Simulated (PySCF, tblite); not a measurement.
# C₄H₁₀B₂BrF: geometry, infrared bands and NMR shifts

What infrared bands and NMR shifts should C₄H₁₀B₂BrF (`CC(C)CB(Br)BF`) show?

Computed with tblite 0.8.0 and PySCF 2.14.0, with density-fitted response routines of our own, on a single molecule in the gas phase. Atoms count from 0, in the outputs and in this text.

## (1) Starting geometry

18 atoms, charge 0, multiplicity 1; geometry from: force field or distance geometry start.

Bonds of the start (Å): C0–C1 1.50, C1–C2 1.50, C1–C3 1.48, C3–B4 1.54, B4–Br5 2.01, B4–B6 1.66, B6–F7 1.43, C0–H8 1.08, C0–H9 1.14, C0–H10 1.12, C1–H11 1.12, C2–H12 1.08, C2–H13 1.11, C2–H14 1.14, C3–H15 1.12, C3–H16 1.14, B6–H17 1.20.

## (2) Relaxing the molecule with GFN2-xTB

The job: settings as JSON, then the geometry in Å.

```
{"job": {"kind": "relax", "xc": "GFN2-xTB", "basis": "xTB"}, "charge": 0, "multiplicity": 1}
C     -1.074400     1.378000     0.316200
C     -0.958800    -0.119700     0.359700
C     -1.143400    -0.672200    -1.024200
C      0.240100    -0.637500     1.062200
B      1.649500    -0.262400     0.556800
Br     3.199500    -1.109900     1.519300
B      2.040900     0.224300    -0.986500
F      2.531200     1.562100    -1.145600
H     -0.219600     1.910500    -0.077600
H     -1.973600     1.576100    -0.348500
H     -1.381900     1.717600     1.333600
H     -1.856500    -0.482100     0.924400
H     -0.314500    -0.497500    -1.688700
H     -1.421000    -1.738400    -0.932500
H     -2.049400    -0.126100    -1.437200
H      0.169100    -1.750800     1.127800
H      0.143900    -0.314100     2.150200
H      2.410000    -0.651600    -1.721000
```

The run is started by

```sh
$ OMP_NUM_THREADS=1 python probes_run.py task.json out
```

This one command runs all jobs of the session in turn.

Log:

```text
step      E/eV     max force
  0    -679.65697    2.878
  1    -680.09461    1.576
  2    -680.24430    1.630
  3    -680.33335    0.923
  4    -680.41030    0.615
  5    -680.42754    0.486
  6    -680.46161    0.359
  7    -680.47361    0.376
  8    -680.48909    0.362
  9    -680.49867    0.341
 10    -680.50735    0.213
 11    -680.51356    0.342
 12    -680.52076    0.396
 13    -680.52929    0.302
 14    -680.53722    0.252
 15    -680.54295    0.187
 16    -680.54629    0.142
 17    -680.54820    0.101
 18    -680.54994    0.120
 19    -680.55193    0.134
 20    -680.55439    0.153
 21    -680.55746    0.194
 22    -680.56102    0.202
 23    -680.56484    0.175
 24    -680.56845    0.149
 25    -680.57122    0.142
 26    -680.57306    0.089
 27    -680.57425    0.072
 28    -680.57513    0.067
 29    -680.57603    0.084
 30    -680.57710    0.085
 31    -680.57844    0.099
 32    -680.57998    0.081
 33    -680.58141    0.091
 34    -680.58246    0.064
 35    -680.58321    0.060
 36    -680.58391    0.054
 37    -680.58461    0.075
 38    -680.58524    0.061
 39    -680.58579    0.058
 40    -680.58633    0.047
 41    -680.58676    0.050
 42    -680.58699    0.038
 43    -680.58710    0.019
 44    -680.58717    0.019
 45    -680.58727    0.032
 46    -680.58742    0.051
 47    -680.58761    0.052
 48    -680.58778    0.033
 49    -680.58793    0.030
 50    -680.58807    0.034
 51    -680.58825    0.048
 52    -680.58846    0.047
 53    -680.58866    0.030
 54    -680.58881    0.025
 55    -680.58894    0.036
 56    -680.58906    0.037
 57    -680.58917    0.026
 58    -680.58927    0.025
 59    -680.58937    0.026
 60    -680.58950    0.039
 61    -680.58969    0.047
 62    -680.58990    0.035
 63    -680.59010    0.037
 64    -680.59028    0.043
 65    -680.59052    0.049
 66    -680.59083    0.058
 67    -680.59124    0.051
 68    -680.59168    0.050
 69    -680.59213    0.043
 70    -680.59261    0.053
 71    -680.59304    0.048
 72    -680.59329    0.035
 73    -680.59342    0.025
 74    -680.59352    0.025
 75    -680.59363    0.028
 76    -680.59376    0.023
 77    -680.59385    0.018
 78    -680.59392    0.017
 79    -680.59399    0.017
 80    -680.59406    0.021
 81    -680.59415    0.020
 82    -680.59425    0.031
 83    -680.59437    0.037
 84    -680.59452    0.032
 85    -680.59468    0.029
 86    -680.59478    0.019
 87    -680.59483    0.015
 88    -680.59488    0.016
 89    -680.59494    0.021
 90    -680.59501    0.022
 91    -680.59507    0.018
 92    -680.59512    0.016
 93    -680.59519    0.025
 94    -680.59530    0.031
 95    -680.59542    0.029
 96    -680.59553    0.020
 97    -680.59561    0.017
 98    -680.59568    0.025
 99    -680.59575    0.025
100    -680.59579    0.015
101    -680.59580    0.007
```

Step by step: (not every step is listed)

```tsv
step	energy from step 0 (eV)	largest force (eV/Å)
0	0.0000	2.8775
1	-0.4376	1.5764
2	-0.5873	1.6302
3	-0.6764	0.9233
4	-0.7533	0.6154
5	-0.7706	0.4864
6	-0.8046	0.3591
7	-0.8166	0.3761
8	-0.8321	0.3622
16	-0.8893	0.1416
24	-0.9115	0.1486
32	-0.9230	0.0808
40	-0.9294	0.0475
48	-0.9308	0.0330
56	-0.9321	0.0374
64	-0.9333	0.0435
72	-0.9363	0.0348
80	-0.9371	0.0209
88	-0.9379	0.0163
96	-0.9386	0.0204
97	-0.9386	0.0171
98	-0.9387	0.0251
99	-0.9388	0.0252
100	-0.9388	0.0153
101	-0.9388	0.0067
```

Distances of close pairs at the start and the end, largest changes first:

```tsv
bond	before (Å)	after (Å)	change (Å)
B4–Br5	2.012	1.893	-0.119
B6–F7	1.434	1.324	-0.110
C1–C3	1.483	1.537	+0.055
C2–H14	1.136	1.087	-0.048
C0–H9	1.136	1.088	-0.048
C3–H16	1.139	1.096	-0.043
C3–B4	1.544	1.586	+0.043
C0–H10	1.116	1.088	-0.028
```

The next job starts from the end point, and lists it.

## (3) Vibrational analysis with GFN2-xTB

The job: settings as JSON, then the geometry in Å.

```
{"job": {"kind": "ir", "xc": "GFN2-xTB", "basis": "xTB"}, "charge": 0, "multiplicity": 1}
C     -1.057358     1.394912     0.421184
C     -1.033942    -0.131226     0.363399
C     -1.048860    -0.612024    -1.084190
C      0.179671    -0.684240     1.128371
B      1.625048    -0.371478     0.554363
Br     3.048325    -0.743770     1.744848
B      1.999508     0.067985    -1.011737
F      2.051743     1.318374    -1.443160
H     -0.177502     1.808280    -0.066077
H     -1.940097     1.781743    -0.082807
H     -1.075855     1.741429     1.452375
H     -1.941418    -0.505485     0.853126
H     -0.175292    -0.236117    -1.618215
H     -1.035322    -1.698840    -1.132807
H     -1.939015    -0.253889    -1.596004
H      0.089261    -1.779051     1.166014
H      0.101229    -0.365559     2.174071
H      2.321116    -0.724726    -1.834412
```

Log:

```text
mode    cm-1     km/mol
  1      38.7      1.76
  2      78.5      0.89
  3      94.0      1.64
  4     128.1      4.88
  5     186.2      2.84
  6     197.7      3.99
  7     212.6      3.32
  8     225.6      2.62
  9     253.1      2.91
 10     346.1      2.84
 11     380.6      0.50
 12     386.9      9.23
 13     495.3      2.28
 14     612.2     15.06
 15     693.6     90.99
 16     731.6     55.10
 17     814.5      3.33
 18     867.1      8.63
 19     948.7      2.47
 20     978.3     20.30
 21     988.7      4.44
 22    1025.8     20.91
 23    1054.9      7.08
 24    1062.6     40.47
 25    1113.4     10.64
 26    1201.8      6.46
 27    1209.8      3.29
 28    1246.2    184.58
 29    1286.2     20.71
 30    1331.4      5.02
 31    1339.9      4.62
 32    1411.1      6.24
 33    1422.6      7.11
 34    1443.1      6.04
 35    1489.6      0.16
 36    1494.5      2.26
 37    1502.8      3.00
 38    1507.2      7.28
 39    2505.8    112.17
 40    2894.0     24.08
 41    2914.2     38.58
 42    2940.9     49.38
 43    2996.1     98.67
 44    3028.4     32.05
 45    3031.4     28.65
 46    3036.7     23.68
 47    3039.2     56.21
 48    3048.0     25.06
```

The strongest bands and the atoms that carry them (share of the mass-weighted mode):

```tsv
cm⁻¹	km/mol	atoms
694	91.0	H17 43 %, B6 30 %, C3 10 %
732	55.1	C3 30 %, B4 23 %, H15 20 %, H16 13 %
1063	40.5	H17 48 %, H15 14 %
1246	184.6	B6 63 %, F7 22 %
2506	112.2	H17 93 %
2941	49.4	H16 83 %
2996	98.7	H12 91 %
3039	56.2	H14 55 %, H9 29 %
```

## (4) Shielding tensors: PBE0/pcSseg-1

The job, as its differences from that of step 3:

```diff
@@ -1,2 +1,2 @@
-{"job": {"kind": "ir", "xc": "GFN2-xTB", "basis": "xTB"}, "charge": 0, "multiplicity": 1}
+{"job": {"kind": "nmr", "xc": "PBE0", "basis": "pcSseg-1"}, "charge": 0, "multiplicity": 1}
 C     -1.057358     1.394912     0.421184
```

Level: GIAO PBE0/pcSseg-1 NMR shielding, non-relativistic, gas phase.

Log:

```text
coarse grid: 68432 points
cycle   1  E = -2881.1743169866  dE = -5.103e-01  |g| = 8.784e-01  |ddm| = 3.760e+00
cycle   2  E = -2881.1339573059  dE =  4.036e-02  |g| = 8.446e-01  |ddm| = 1.070e+00
cycle   3  E = -2881.2408117377  dE = -1.069e-01  |g| = 2.236e-01  |ddm| = 7.811e-01
cycle   4  E = -2881.2481390834  dE = -7.327e-03  |g| = 4.977e-02  |ddm| = 1.715e-01
cycle   5  E = -2881.2485159857  dE = -3.769e-04  |g| = 1.120e-02  |ddm| = 4.370e-02
cycle   6  E = -2881.2485451038  dE = -2.912e-05  |g| = 2.700e-03  |ddm| = 1.381e-02
cycle   7  E = -2881.2485469339  dE = -1.830e-06  |g| = 9.776e-04  |ddm| = 3.835e-03
final grid: 145648 points
cycle   8  E = -2881.2484257881  dE =  9.659e-08  |g| = 1.252e-03  |ddm| = 2.854e-03
cycle   9  E = -2881.2484254454  dE =  3.428e-07  |g| = 1.703e-03  |ddm| = 2.963e-03
cycle  10  E = -2881.2484261827  dE = -7.373e-07  |g| = 1.327e-04  |ddm| = 1.801e-03
cycle  11  E = -2881.2484261863  dE = -3.648e-09  |g| = 1.199e-05  |ddm| = 1.114e-04
cycle  12  E = -2881.2484261864  dE = -2.046e-11  |g| = 6.407e-06  |ddm| = 2.038e-05
converged SCF energy = -2881.2484261864

GIAO shielding tensors (ppm)
atom      isotropic    diamagn.    paramagn.     s11        s22        s33       span
  0 C      160.216     249.086     -88.870    145.279    150.516    184.851     39.572
  1 C      155.447     245.886     -90.439    150.926    155.383    160.031      9.105
  2 C      156.283     249.712     -93.428    144.103    146.436    178.311     34.208
  3 C      132.647     252.135    -119.488    111.181    129.774    156.985     45.803
  4 B        7.115     192.351    -185.235    -79.056    -15.643    116.045    195.101
  5 Br    2038.695    3124.254   -1085.559   1250.174   1931.796   2934.115   1683.941
  6 B       39.176     188.603    -149.427    -35.498     55.089     97.936    133.434
  7 F      169.866     466.722    -296.856    -23.149      1.261    531.486    554.635
  8 H       30.756      31.587      -0.831     26.643     30.008     35.617      8.974
  9 H       30.586      30.409       0.177     26.461     27.793     37.503     11.042
 10 H       30.616      30.778      -0.162     26.460     28.509     36.880     10.420
 11 H       29.817      31.900      -2.083     26.147     27.491     35.812      9.665
 12 H       31.222      32.236      -1.014     28.129     29.665     35.872      7.743
 13 H       30.374      31.086      -0.712     26.619     27.854     36.649     10.029
 14 H       30.165      30.555      -0.390     26.242     27.545     36.707     10.465
 15 H       29.844      31.157      -1.313     24.506     30.943     34.084      9.578
 16 H       29.348      31.811      -2.463     24.340     29.938     33.765      9.426
 17 H       25.395      27.892      -2.497     22.222     26.654     27.308      5.086
```

Wall time 46 s (1 thread of Arm Neoverse V1, shared host); peak memory 0.87 GiB.

The references, computed at this level on geometries of the same kind, shield at (ppm): ¹H TMS 31.72, ¹³C TMS 186.9, ¹⁹F CFCl3 170.9, ¹¹B BF3·OEt2 100.1, ⁷⁹Br HBr 2622. Their shielding less the atom's gives the shift. The references are single molecules in the gas phase, so shifts against H2O, NH3, PH3, H3PO4 or CFCl3 are not on the usual liquid scales and can be off by tens of ppm. Atoms listed in one row are averaged.

```tsv
atoms	environment	σ (ppm)	δ (ppm)	δ scaled to CDCl3
C3	sp3 CH2 bonded to B	132.6	54.3	51.1
C1	sp3 CH	155.4	31.5	28.8
C0, C2	methyl carbon	158.2	28.7	26.1
H17	hydrogen on a boron bonded to B, F	25.39	6.32	–
H15, H16	hydrogen on an sp3 CH2 bonded to B	29.60	2.12	2.11
H11	hydrogen on an sp3 CH	29.82	1.90	1.90
H8, H9, H10, H12, H13, H14	hydrogen on a methyl carbon	30.62	1.10	1.14
B4	boron bonded to C, B, Br	7.1	93.0	–
B6	boron bonded to B, F, H	39.2	60.9	–
Br5	bromine bonded to B	2039	583	–
F7	fluorine bonded to B	169.9	1.1	–
```

The scaled column applies a straight-line fit of computed shieldings to shifts measured in CDCl3, with any fitted terms for Cl, Br or S neighbours, and one for carbons that bear F (root-mean-square error 0.16 ppm for H, 1.9 ppm for C).

The run also stored atomic charges by several schemes (e):

```tsv
atoms	Mulliken	IAO	Hirshfeld	ESP fit
C0, C2	-0.23	-0.41	-0.11	-0.58
C1	-0.35	-0.08	-0.02	0.65
C3	-0.40	-0.39	-0.15	-0.45
B4	0.26	0.03	0.11	0.17
Br5	-0.25	0.01	-0.04	-0.11
B6	0.40	0.28	0.15	0.25
F7	-0.29	-0.29	-0.12	-0.21
```

Mayer bond orders: C0–C1 1.03, C1–C2 1.03, C1–C3 1.02, C3–B4 1.00, B4–Br5 1.09, B4–B6 0.97, B6–F7 1.09.

## (5) Results

| quantity | value |
| --- | --- |
| strongest single infrared mode (GFN2-xTB) | 1246 cm⁻¹, 185 km/mol |
| zero-point energy (GFN2-xTB) | 87.5 kcal/mol |
| ¹³C shifts against TMS (PBE0/pcSseg-1, means over atoms taken as alike) | 54.3, 31.5, 28.7 ppm |
| ¹H shifts against TMS (PBE0/pcSseg-1, means over atoms taken as alike) | 6.32, 2.12, 1.90, 1.10 ppm |
| ¹¹B shifts against BF3·OEt2 (PBE0/pcSseg-1) | 93.0, 60.9 ppm |
| ⁷⁹Br shifts against HBr (PBE0/pcSseg-1) | 583 ppm |
| ¹⁹F shifts against CFCl3 (PBE0/pcSseg-1) | 1.1 ppm |

In words: The optimisation took 101 steps and gained 0.939 eV; among the close pairs (by a distance rule), B4–Br5 changed most, from 2.012 to 1.893 Å. All 48 modes are real, so the xTB geometry is a minimum. The strongest single mode, at 1246 cm⁻¹, moves mainly B6. GFN2-xTB is a fitted tight-binding method: band positions and strengths are rough. Its intensities can rank the bands wrongly. At PBE0/pcSseg-1: The widest tensor belongs to Br5: span 1684 ppm, with a paramagnetic part of -1086 ppm. Spin-orbit coupling is left out, which matters for shieldings and couplings at and beside the heavy atoms.
